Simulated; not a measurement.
This script for a ladder of methods at one geometry of C2H6BFO, SMILES OCBCF with the program, Python API holds a mistake.

Script `methods_c2h6bfo.py`:
```python
'''C2H6BFO at several levels of theory.'''

from pathlib import Path

import dft as az
import numpy as np


def main() -> None:
    geometry_ang = [
        ('O', [-1.5338, 0.4874, 0.8801]),
        ('C', [-0.5696, -0.4183, 1.0477]),
        ('B', [0.6553, -0.0615, 0.1167]),
        ('C', [0.6237, 0.009, -1.4549]),
        ('F', [0.8858, 1.2569, -1.9102]),
        ('H', [-1.338, 1.3393, 1.4156]),
        ('H', [-0.2249, -0.4562, 2.1195]),
        ('H', [-0.9109, -1.3985, 0.7525]),
        ('H', [1.7426, 0.16, 0.6729]),
        ('H', [1.2379, -0.7425, -1.8852]),
        ('H', [-0.5027, -0.2324, -1.734]),
    ]
    c2h6bfo = az.Crystal.molecule()
    for symbol, xyz in geometry_ang:
        c2h6bfo = c2h6bfo.atom(symbol, xyz)

    base = (
        c2h6bfo.calculation()
        .basis(gaussian='def2-SVP')
        .charge(0.5)
    )

    print('functional    E (Ha)        dipole (D)   HOMO (eV)  LUMO (eV)')
    for name in ['lc_wpbe', 'b3lyp', 'pbe0', 'revpbe', 'lda', 'pbe']:
        data = base.functional(name).forces().orbitals().run(threads=1, runs_dir='runs').report
        lines = Path(data['orbitals_path']).read_text().splitlines()
        field_of = lambda key: [line.split('=')[1].strip() for line in lines if line.startswith(key)]
        orbitals = [(27.211386 * float(e), s, float(n)) for e, s, n in zip(field_of('Ene='), field_of('Spin='), field_of('Occup='))]
        homo = max(e for e, _, n in orbitals if n > 0.5)
        lumo = min(e for e, _, n in orbitals if n < 0.5)
        dipole = 4.803205 * np.linalg.norm(data['charge_distribution']['dipole_moment_e_ang'])
        print(f'{name:10s} {data["free_energy_ev"] / 27.211386246:14.6f} {dipole:9.3f} {homo:11.3f} {lumo:10.3f}')


if __name__ == '__main__':
    main()
```

```console
$ python methods_c2h6bfo.py
functional    E (Ha)        dipole (D)   HOMO (eV)  LUMO (eV)
Traceback (most recent call last):
  File "methods_c2h6bfo.py", line 46, in <module>
    main()
    ~~~~^^
  File "methods_c2h6bfo.py", line 35, in main
    data = base.functional(name).forces().orbitals().run(threads=1, runs_dir='runs').report
           ~~~~~~~~~~~~~~~~~~~~~~~~~~~~~~~~~~~~~~~~~~~~~^^^^^^^^^^^^^^^^^^^^^^^^^^^^
  ...
dft.RefusalError: invalid value for `total_charge`: a molecule in open space takes a whole number
$ echo $?
1
```
(Library frames cut from the traceback.)

What is wrong, and how is it mended?

The fault: a molecule's charge must be whole. Mended:

```diff
--- before
+++ after
@@ -26,7 +26,3 @@
 
-    base = (
-        c2h6bfo.calculation()
-        .basis(gaussian='def2-SVP')
-        .charge(0.5)
-    )
+    base = c2h6bfo.calculation().basis(gaussian='def2-SVP')
```

After the fix:

`python methods_c2h6bfo.py` gives:
```text
functional    E (Ha)        dipole (D)   HOMO (eV)  LUMO (eV)
lc_wpbe       -279.290306     1.856      -9.935      0.787
b3lyp         -279.458272     1.760      -6.904     -1.852
pbe0          -279.145393     1.807      -7.160     -1.644
revpbe        -279.360293     1.624      -5.556     -2.486
lda           -277.235702     1.724      -5.705     -2.928
pbe           -279.121252     1.644      -5.597     -2.618
```

What to keep in mind:
- Total energies depend on the basis set; only differences at equal settings carry meaning.
- The geometry is a force-field or estimated start, not a minimum of this method, and the basis set is short of its limit. A lower total doesn't mark the better method: functionals have no common bound, and MP2 and coupled cluster aren't variational.
- b3lyp holds the VWN-RPA fit, as in Gaussian; the form of ORCA and Turbomole is b3lyp5.
- Levels such as HOMO and LUMO are orbital energies: with these approximate functionals they aren't the ionisation energy and electron affinity, and their gap isn't the fundamental gap.
- Wall time of the script: 20 s on 1 thread of Arm Neoverse V2, on a shared host, peak memory 0.26 GiB.
